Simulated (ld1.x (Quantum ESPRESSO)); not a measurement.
# A PAW potential for holmium, from input to tests

Aim: build the potential from the settings below, then test how well it stands in for the atom: other configurations, scattering, ghost states and the plane-wave cutoff that it needs.

The numbers are computed with ld1.x (Quantum ESPRESSO) 7.5 (PBE, scalar-relativistic, spin-unpolarised reference atom).

## (1) Starting point

The settings as typed:

```
element                 : holmium (Ho, Z = 67)
type                    : PAW
frozen core             : [Kr] 4d10
valence charge          : 21
reference configuration : 4f11 5s2 5p6 5d0 6s2 6p0
partial waves           : 5s (bound): rcut 1.65, rcutus 1.85 bohr; 6s (bound): rcut 1.65, rcutus 1.85 bohr; 5p (bound): rcut 2.10, rcutus 2.80 bohr; 6p (bound, empty): rcut 2.10, rcutus 2.80 bohr; 5d (bound, empty): rcut 2.40, rcutus 3.15 bohr; 5d channel at 0.55 Ry: rcut 2.40, rcutus 3.15 bohr; 4f (bound): rcut 1.00, rcutus 1.15 bohr; 4f channel at 1.05 Ry: rcut 1.00, rcutus 1.15 bohr
local potential         : all-electron potential smoothed inside 1.25 bohr (lloc = -1)
core correction         : Bessel-smoothed model core inside 1.05 bohr
augmentation charge     : PSQ, inside the norm-conserving radii
```

The outer shells as boxes (Hund's rule for the drawing; the calculation is spin-unpolarised):

```
[Kr] core
4d [↑↓][↑↓][↑↓][↑↓][↑↓]
4f [↑↓][↑↓][↑↓][↑↓][↑ ][↑ ][↑ ]
5s [↑↓]
5p [↑↓][↑↓][↑↓]
5d [  ][  ][  ][  ][  ]
6s [↑↓]
6p [  ][  ][  ]
```

An earlier all-electron run gives the scale for the radii.

All-electron outer shells of the reference configuration (PBE, scalar-relativistic, ld1.x):

| shell | level (eV) | outermost node (bohr) | outermost maximum (bohr) |
| --- | --- | --- | --- |
| 4p | -302.99 | 0.27 | 0.51 |
| 4d | -159.15 | 0.25 | 0.53 |
| 5s | -50.38 | 0.61 | 1.14 |
| 5p | -25.87 | 0.66 | 1.29 |
| 6s | -3.79 | 1.55 | 3.43 |
| 4f | -3.14 | – | 0.53 |
| 6p | -1.15 | 1.90 | 4.75 |
| 5d | -1.04 | 0.75 | 2.11 |

## (2) Generating the potential

The input, Ho.in:

```
 &input
   title='Ho', zed=67., rel=1, dft='PBE', iswitch=3,
   config='[Xe] 4f11 5d0 6s2 6p0',
   nld=4, rlderiv=3.40, eminld=-6.0, emaxld=5.0, deld=0.02
 /
 &inputp
   pseudotype=3, lpaw=.true., tm=.true., lloc=-1, rcloc=1.25,
   nlcc=.true., new_core_ps=.true., rcore=1.05,
   which_augfun='PSQ', rmatch_augfun_nc=.true.,
   file_pseudopw='Ho.UPF', file_wfcaegen='ae.wfc', file_wfcncgen='nc.wfc', file_beta='beta', file_chi='chi', file_wfcusgen='us.wfc'
 /
8
5S  1  0   2.00   0.00  1.65  1.85  0.0
6S  2  0   2.00   0.00  1.65  1.85  0.0
5P  2  1   6.00   0.00  2.10  2.80  0.0
6P  3  1   0.00   0.00  2.10  2.80  0.0
5D  3  2   0.00   0.00  2.40  3.15  0.0
5D  3  2   0.00   0.55  2.40  3.15  0.0
4F  4  3  11.00   0.00  1.00  1.15  0.0
4F  4  3   0.00   1.05  1.00  1.15  0.0
 &test
   configts(1)='4f11 5s2 5p6 5d0 6s2 6p0'
 /
```

Started as:

```console
$ ld1.x < Ho.in > Ho.out
```

The output, Ho.out (without the banner and most projector matrices):

```text
     Program LD1 v.7.5
     --------------------------- All-electron run ----------------------------

     Ho
     scalar relativistic calculation

     atomic number is 67.00
     dft =PBE   lsd =0 sic =0 latt =0  beta=0.20 tr2=1.0E-14
     Exchange-correlation= PBE
                           (   1   4   3   4   0   0   0)
     mesh =1265 r(mesh) =  99.01857 a.u. xmin = -7.00 dx = 0.01250
     1 Ry =  13.60569312 eV, c = 137.03599908

     n l     nl                  e(Ry)          e(Ha)          e(eV)
     1 0     1S 1( 2.00)     -4079.2450     -2039.6225    -55500.9551
     2 0     2S 1( 2.00)      -682.3114      -341.1557     -9283.3201
     2 1     2P 1( 6.00)      -604.4129      -302.2064     -8223.4560
     3 0     3S 1( 2.00)      -152.3901       -76.1951     -2073.3734
     3 1     3P 1( 6.00)      -128.5900       -64.2950     -1749.5567
     4 0     4S 1( 2.00)       -30.0998       -15.0499      -409.5280
     4 1     4P 1( 6.00)       -22.2694       -11.1347      -302.9907
     3 2     3D 1(10.00)       -98.4148       -49.2074     -1339.0017
     5 0     5S 1( 2.00)        -3.7025        -1.8513       -50.3753
     5 1     5P 1( 6.00)        -1.9011        -0.9505       -25.8656
     4 2     4D 1(10.00)       -11.6975        -5.8488      -159.1532
     4 3     4F 1(11.00)        -0.2309        -0.1155        -3.1421
     5 2     5D 1( 0.00)        -0.0766        -0.0383        -1.0416
     6 0     6S 1( 2.00)        -0.2784        -0.1392        -3.7880
     6 1     6P 1( 0.00)        -0.0843        -0.0421        -1.1463

     final scf error:  9.4E-15 reached in  24 iterations

     Etot =  -25232.704068 Ry,  -12616.352034 Ha, -343308.428208 eV

     Ekin =   27292.082600 Ry,   13646.041300 Ha,  371327.700541 eV
     Encl =  -61840.447780 Ry,  -30920.223890 Ha, -841382.155079 eV
     Eh   =    9856.161961 Ry,    4928.080980 Ha,  134099.915006 eV
     Exc  =    -540.500848 Ry,    -270.250424 Ha,   -7353.888677 eV

     normalization and overlap integrals

     s(1S/1S) =  1.000000  <r> =   0.0207  <r2> =    0.0006  r(max) =   0.0132
     s(2S/2S) =  1.000000  <r> =   0.0881  <r2> =    0.0092  r(max) =   0.0749
     s(2P/2P) =  1.000000  <r> =   0.0781  <r2> =    0.0074  r(max) =   0.0605
     s(3S/3S) =  1.000000  <r> =   0.2298  <r2> =    0.0604  r(max) =   0.2113
     s(3P/3P) =  1.000000  <r> =   0.2289  <r2> =    0.0607  r(max) =   0.2086
     s(4S/4S) =  1.000000  <r> =   0.5188  <r2> =    0.3038  r(max) =   0.4821
     s(4P/4P) =  1.000000  <r> =   0.5501  <r2> =    0.3443  r(max) =   0.5068
     s(3D/3D) =  1.000000  <r> =   0.2079  <r2> =    0.0507  r(max) =   0.1687
     s(5S/5S) =  1.000000  <r> =   1.2768  <r2> =    1.8375  r(max) =   1.1420
     s(5P/5P) =  1.000000  <r> =   1.5214  <r2> =    2.6430  r(max) =   1.2941
     s(4D/4D) =  1.000000  <r> =   0.5964  <r2> =    0.4131  r(max) =   0.5261
     s(4F/4F) =  1.000001  <r> =   0.8561  <r2> =    1.0316  r(max) =   0.5261
     s(5D/5D) =  1.000000  <r> =   3.5967  <r2> =   16.9538  r(max) =   2.1071
     s(6S/6S) =  1.000000  <r> =   4.0657  <r2> =   18.8738  r(max) =   3.4308
     s(6P/6P) =  1.000000  <r> =   5.9222  <r2> =   40.6555  r(max) =   4.7484

     ------------------------ End of All-electron run ------------------------

     --------------------- Generating PAW atomic setup --------------------

      Generating local potential from pseudized AE potential:
      Matching radius rcloc =   1.2500

      Local pseudo, rcloc= 1.246 Estimated cut-off energy=    16.02 Ry

      Computing core charge for nlcc:

       r > 1.06 : true rho core
      Core charge pseudized with two Bessel functions
      Integrated core pseudo-charge :  12.98
      Wfc-us  5S rcutus= 1.859  Estimated cut-off energy=    15.49 Ry
      Wfc-us  6S rcutus= 1.859  Estimated cut-off energy=    30.06 Ry
      Wfc-us  5P rcutus= 2.774  Estimated cut-off energy=    11.32 Ry
      Wfc-us  6P rcutus= 2.774  Estimated cut-off energy=    21.23 Ry
      Wfc-us  5D rcutus= 3.143  Estimated cut-off energy=    11.43 Ry
      Wfc-us  5D rcutus= 3.143  Estimated cut-off energy=    16.95 Ry
      Wfc-us  4F rcutus= 1.156  Estimated cut-off energy=   118.19 Ry
      Wfc-us  4F rcutus= 1.156  Estimated cut-off energy=   137.22 Ry

     Required augmentation: PSQ   radius:    3.150000

     Q pseudized with Bessel functions
     Expected ecutrho=     588.5040 due to l1=  3   l2=  3

     Estimated PAW energy = -829.597170 Ryd

     The PAW screened D coefficients
    16.68373     5.63818     0.00000     0.00000     0.00000     0.00000
     0.00000     0.00000
     5.63818     1.90888     0.00000     0.00000     0.00000     0.00000
     0.00000     0.00000
     0.00000     0.00000    -0.04008     1.35864     0.00000     0.00000
     0.00000     0.00000
     0.00000     0.00000     1.35864     1.19611     0.00000     0.00000
     0.00000     0.00000
     0.00000     0.00000     0.00000     0.00000     0.01285     0.06712
     0.00000     0.00000
     0.00000     0.00000     0.00000     0.00000     0.06712     0.10210
     0.00000     0.00000
     0.00000     0.00000     0.00000     0.00000     0.00000     0.00000
    -3.26805    -1.71721
     0.00000     0.00000     0.00000     0.00000     0.00000     0.00000
    -1.71721    -0.88075

     The PAW descreened D coefficients (US)
     1.86804     0.25277     0.00000     0.00000     0.00000     0.00000
     0.00000     0.00000
     0.25277     0.14304     0.00000     0.00000     0.00000     0.00000
     0.00000     0.00000
     0.00000     0.00000     3.93272     0.69224     0.00000     0.00000
     0.00000     0.00000
     0.00000     0.00000     0.69224    -6.53059     0.00000     0.00000
     0.00000     0.00000
     0.00000     0.00000     0.00000     0.00000     0.26394     0.50995
     0.00000     0.00000
     0.00000     0.00000     0.00000     0.00000     0.50995     0.69250
     0.00000     0.00000
     0.00000     0.00000     0.00000     0.00000     0.00000     0.00000
     9.63345     6.53334
     0.00000     0.00000     0.00000     0.00000     0.00000     0.00000
     6.53334     4.29180

     ------------------- End of pseudopotential generation -------------------

     [... the all-electron block is printed once more ...]


     Computing logarithmic derivative in   3.40954
     Computing logarithmic derivative in   3.40954
     Computing the partial wave expansion
     R is outside the sphere for l=    0 j= 0.00
     R is outside the sphere for l=    0 j= 0.00
     R is outside the sphere for l=    1 j= 0.00
     R is outside the sphere for l=    1 j= 0.00
     R is outside the sphere for l=    2 j= 0.00
     R is outside the sphere for l=    2 j= 0.00
     R is outside the sphere for l=    3 j= 0.00
     R is outside the sphere for l=    3 j= 0.00

     ---------------------- Testing the pseudopotential ----------------------

     Ho
     scalar relativistic calculation

     atomic number is 67.00   valence charge is 21.00
     dft = SLA  PW   PBX  PBC   lsd =0 sic =0 latt =0  beta=0.20 tr2=1.0E-14
     mesh =1265 r(mesh) =  99.01857 xmin = -7.00 dx = 0.01250

     n l     nl             e AE (Ry)        e PS (Ry)    De AE-PS (Ry)
     4 3     4F   1(11.00)       -0.23094       -0.23107        0.00013
     1 0     5S   1( 2.00)       -3.70252       -3.70257        0.00006
     2 1     5P   1( 6.00)       -1.90109       -1.90117        0.00008
     3 2     5D   1( 0.00)       -0.07655       -0.07662        0.00007
     2 0     6S   1( 2.00)       -0.27842       -0.27846        0.00005
     3 1     6P   1( 0.00)       -0.08425       -0.08430        0.00004

     eps = 3.1E-15  iter = 11

     Etot =  -25232.704068 Ry,  -12616.352034 Ha, -343308.428208 eV
     Etotps =  -829.597123 Ry,    -414.798562 Ha,  -11287.243875 eV

     Ekin =     636.395246 Ry,     318.197623 Ha,    8658.598421 eV
     Encl =   -1251.859408 Ry,    -625.929704 Ha,  -17032.414945 eV
     Ehrt =     326.367668 Ry,     163.183834 Ha,    4440.458339 eV
     Ecxc =    -540.500629 Ry,    -270.250314 Ha,   -7353.885690 eV
     (Ecc =     -34.818347 Ry,     -17.409174 Ha,    -473.727748 eV)

     ---------------------- End of pseudopotential test ----------------------
```

Run time: 2.8 s. Hardware: 1 thread of Intel Xeon 6975P-C, shared host. (Generation and the later configuration tests together.)

All-electron and pseudo partial waves u(r) = r·R(r), from the program's wave files:

```
r (bohr)    5d AE   5d PS    6p AE    6p PS
   0.158   0.1188  0.0007   0.0649   0.0257
   0.315  -0.1128  0.0056  -0.0507   0.0969
   0.473  -0.1988  0.0183  -0.0919   0.1997
   0.630  -0.1082  0.0412  -0.0126   0.3120
   0.788   0.0393  0.0755   0.0826   0.4127
   0.945   0.1793  0.1204   0.1461   0.4812
   1.102   0.2931  0.1740   0.1719   0.5057
   1.260   0.3788  0.2335   0.1669   0.4824
   1.418   0.4392  0.2946   0.1401   0.4165
   1.575   0.4793  0.3527   0.1001   0.3211
   1.732   0.5041  0.4044   0.0528   0.2113
   1.890   0.5177  0.4469   0.0021   0.1015
   2.047   0.5231  0.4781  -0.0484   0.0043
   2.205   0.5226  0.4979  -0.0976  -0.0757
   2.362   0.5182  0.5070  -0.1439  -0.1376
   2.520   0.5110  0.5074  -0.1871  -0.1863
   2.678   0.5020  0.5015  -0.2269  -0.2269
   2.835   0.4919  0.4921  -0.2627  -0.2627
   2.992   0.4811  0.4812  -0.2951  -0.2951
   3.150   0.4698  0.4698  -0.3242  -0.3242
   3.308   0.4583  0.4583  -0.3499  -0.3499
   3.465   0.4465  0.4465  -0.3721  -0.3721
   3.622   0.4346  0.4346  -0.3912  -0.3912
   3.780   0.4224  0.4224  -0.4074  -0.4074
   3.938   0.4100  0.4100  -0.4206  -0.4206
   4.095   0.3976  0.3976  -0.4310  -0.4310
```

## (3) Configuration tests

The input, Ho.test.in:

```
 &input
   title='Ho', zed=67., rel=1, dft='PBE', iswitch=2,
   config='[Xe] 4f11 5d0 6s2 6p0'
 /
 &test
   file_pseudo='Ho.UPF', nconf=8,
   configts(1)='4f11 5s2 5p6 5d0 6s2 6p0',
   configts(2)='4f11 5s2 5p6 5d0 6s1 6p0',
   configts(3)='4f11 5s2 5p6 5d0 6s0 6p0',
   configts(4)='4f10 5s2 5p6 5d0 6s0 6p0',
   configts(5)='4f11 5s2 5p6 5d1 6s1 6p0',
   configts(6)='4f12 5s2 5p6 5d0 6s0 6p0',
   configts(7)='4f10 5s2 5p6 5d1 6s2 6p0',
   configts(8)='4f11 5s2 5p6 5d0.5 6s1.5 6p0'
 /
```

Started as:

```console
$ ld1.x < Ho.test.in > Ho.test.out
```

Ho.test.out, the pseudopotential blocks:

```text
     ---------------------- Testing the pseudopotential ----------------------

     Ho
     scalar relativistic calculation

     atomic number is 67.00   valence charge is 21.00
     dft =SLA  PW   PBX  PBC   lsd =0 sic =0 latt =0  beta=0.20 tr2=1.0E-14
     mesh =1265 r(mesh) =  99.01857 xmin = -7.00 dx = 0.01250

     n l     nl             e AE (Ry)        e PS (Ry)    De AE-PS (Ry)
     4 3     4F   1(11.00)       -0.23094       -0.23107        0.00013
     1 0     5S   1( 2.00)       -3.70252       -3.70257        0.00006
     2 1     5P   1( 6.00)       -1.90109       -1.90117        0.00008
     3 2     5D   1( 0.00)       -0.07655       -0.07662        0.00007
     2 0     6S   1( 2.00)       -0.27842       -0.27846        0.00005
     3 1     6P   1( 0.00)       -0.08425       -0.08430        0.00004

     eps = 4.5E-15  iter = 11

     Etot =  -25232.704068 Ry,  -12616.352034 Ha, -343308.428208 eV
     Etotps =  -829.597123 Ry,    -414.798562 Ha,  -11287.243873 eV

     Ekin =     636.395247 Ry,     318.197623 Ha,    8658.598432 eV
     Encl =   -1251.859409 Ry,    -625.929705 Ha,  -17032.414953 eV
     Ehrt =     326.367668 Ry,     163.183834 Ha,    4440.458339 eV
     Ecxc =    -540.500629 Ry,    -270.250314 Ha,   -7353.885690 eV
     (Ecc =     -34.818347 Ry,     -17.409174 Ha,    -473.727748 eV)

     ---------------------- End of pseudopotential test ----------------------

     ---------------------- Testing the pseudopotential ----------------------

     Ho
     [...]
     n l     nl             e AE (Ry)        e PS (Ry)    De AE-PS (Ry)
     4 3     4F   1(11.00)       -0.70925       -0.71038        0.00113
     1 0     5S   1( 2.00)       -4.18590       -4.18708        0.00118
     2 1     5P   1( 6.00)       -2.38334       -2.38427        0.00093
     3 2     5D   1( 0.00)       -0.49731       -0.49761        0.00030
     2 0     6S   1( 1.00)       -0.65789       -0.65797        0.00008
     3 1     6P   1( 0.00)       -0.40079       -0.40231        0.00152

     eps = 4.1E-15  iter = 11

     Etot =  -25232.240386 Ry,  -12616.120193 Ha, -343302.119494 eV
     Etotps =  -829.133235 Ry,    -414.566618 Ha,  -11280.932358 eV
     dEtot_ae =       0.463682 Ry
     dEtot_ps =       0.463888 Ry,   Delta E=      -0.000206 Ry

     [...]
     ---------------------- End of pseudopotential test ----------------------

     ---------------------- Testing the pseudopotential ----------------------

     Ho
     [...]
     n l     nl             e AE (Ry)        e PS (Ry)    De AE-PS (Ry)
     4 3     4F   1(11.00)       -1.26996       -1.27924        0.00928  !
     1 0     5S   1( 2.00)       -4.75287       -4.76046        0.00759  !
     2 1     5P   1( 6.00)       -2.94598       -2.95196        0.00598  !
     3 2     5D   1( 0.00)       -0.99377       -0.99645        0.00268
     2 0     6S   1( 0.00)       -1.08035       -1.08124        0.00089
     3 1     6P   1( 0.00)       -0.75086       -0.76667        0.01581  !

     eps = 5.9E-15  iter = 33

     Etot =  -25231.372311 Ry,  -12615.686156 Ha, -343290.308738 eV
     Etotps =  -828.264420 Ry,    -414.132210 Ha,  -11269.111520 eV
     dEtot_ae =       1.331757 Ry
     dEtot_ps =       1.332703 Ry,   Delta E=      -0.000947 Ry

     [...]
     ---------------------- End of pseudopotential test ----------------------
```

5 tests gave no usable energy difference (4f10 5s2 5p6 5d0 6s0 6p0; 4f11 5s2 5p6 5d1 6s1 6p0; 4f12 5s2 5p6 5d0 6s0 6p0; 4f10 5s2 5p6 5d1 6s2 6p0; others); the test run stopped with "negative rho".

Excitation and ionisation energies from 4f11 5s2 5p6 5d0 6s2 6p0, with the error of the potential.

```tsv
valence configuration	charge	ΔE all-electron (eV)	error AE − PS (meV)
4f11 5s2 5p6 5d0 6s1 6p0	+1	6.309	-2.8
4f11 5s2 5p6 5d0 6s0 6p0	+2	18.119	-13
```

## (4) Does it scatter like the atom?

Taken from the files of the generation run. The phase is arctan(r·u′/u) with u = r·R, unwrapped, with energies in Ry. A pole is an energy at which the radial function vanishes at the test radius. The pseudo phase is shifted by a multiple of π to meet the all-electron one at the reference energy. Levels narrower than the energy grid can be missing from the poles. Left out: s, p, where the overlap operator is not positive , so their phases aren't trusted. The last column is the largest difference on the grid between −1 and +1 Ry.

| channel | radius (bohr) | reference (Ry) | poles AE | poles PS | window around the reference with phases within 0.05 rad (Ry) | largest difference near zero (rad) |
| --- | --- | --- | --- | --- | --- | --- |
| d | 3.41 | -0.08 | 0.39, 4.07 | -1.07, 0.39, 4.43 | -1.1 to 1.8 | 0.002 |
| f | 3.41 | -0.23 | -0.22, 2.64 | -0.22, 2.64 | the whole range | 0.001 |

Phases (rad) along the scan:

```
E (Ry)    d AE    d PS    f AE    f PS
 -6.00   1.451   4.592   1.456   1.456
 -5.48   1.445   4.587   1.451   1.451
 -4.96   1.438   4.580   1.446   1.446
 -4.44   1.431   4.572   1.440   1.440
 -3.92   1.421   4.563   1.432   1.432
 -3.40   1.410   4.552   1.423   1.423
 -2.88   1.396   4.537   1.413   1.413
 -2.36   1.377   4.518   1.400   1.400
 -1.84   1.349   4.490   1.383   1.383
 -1.32   1.303   4.443   1.359   1.359
 -0.80   1.205   1.206   1.323   1.323
 -0.28   0.691   0.691   1.151   1.150
  0.24  -1.456  -1.456  -1.946  -1.946
  0.76  -1.728  -1.728  -2.221  -2.221
  1.28  -1.948  -1.946  -3.497  -3.497
  1.80  -2.740  -2.682  -4.427  -4.427
  2.32  -4.219  -4.166  -4.642  -4.642
  2.84  -4.524  -4.497  -4.748  -4.748
  3.36  -4.633  -4.609  -4.844  -4.844
  3.88  -4.694  -4.669  -5.008  -5.009
  4.40  -4.742  -4.710  -5.815  -5.816
  4.92  -4.787  -4.744  -7.437  -7.438
```

## (5) Plane-wave convergence, by spherical Bessel functions

This step uses the generator's waves and projectors in a separate script. Basis: spherical Bessel functions vanishing at 20 bohr, q² up to the cutoff; potential fixed at the reference.

No cutoffs are read. The overlap operator is not positive in s, p (lowest eigenvalue -0.771), so the test is not defined there. Ghost test: ghost state, bound below the all-electron valence or empty levels of the same l: d at -14.6 eV (s, p not tested).

## (6) Summary of results

| quantity | value |
| --- | --- |
| cutoffs | not determined |
| bound ghosts | d at -14.59 eV |
| largest test error (AE − PS) | -13 meV, for 4f11 5s2 5p6 5d0 6s0 6p0 (5 tests unsolved) |
| largest phase difference near zero energy, channels read | 0.002 rad |
| lowest eigenvalue of the overlap (Bessel basis) | -0.771 (p) |
| density cutoff estimated by the generator | 589 Ry |

In words: A bound ghost (d) makes it unfit for use: electrons can fall into a state that the atom doesn't have. The overlap operator is not positive definite in s, p, so a plane-wave run would break down once the basis is large enough. The worst unpolarised test, 4f11 5s2 5p6 5d0 6s0 6p0, is off by 13 meV on 18.1 eV; by total energies transferability rates as good where solved. Atomic tests can pass in spite of a ghost, since they solve only for the levels asked. The test run broke off, so later configurations gave nothing; the verdict rests on few tests. No cutoffs are read. Near zero energy the phases of the channels with partial waves that could be evaluated agree within 0.002 rad. The pseudo curves have a pole with no partner nearby in the atom's: d at -1.07 Ry. All of this concerns the isolated atom, not yet a solid.
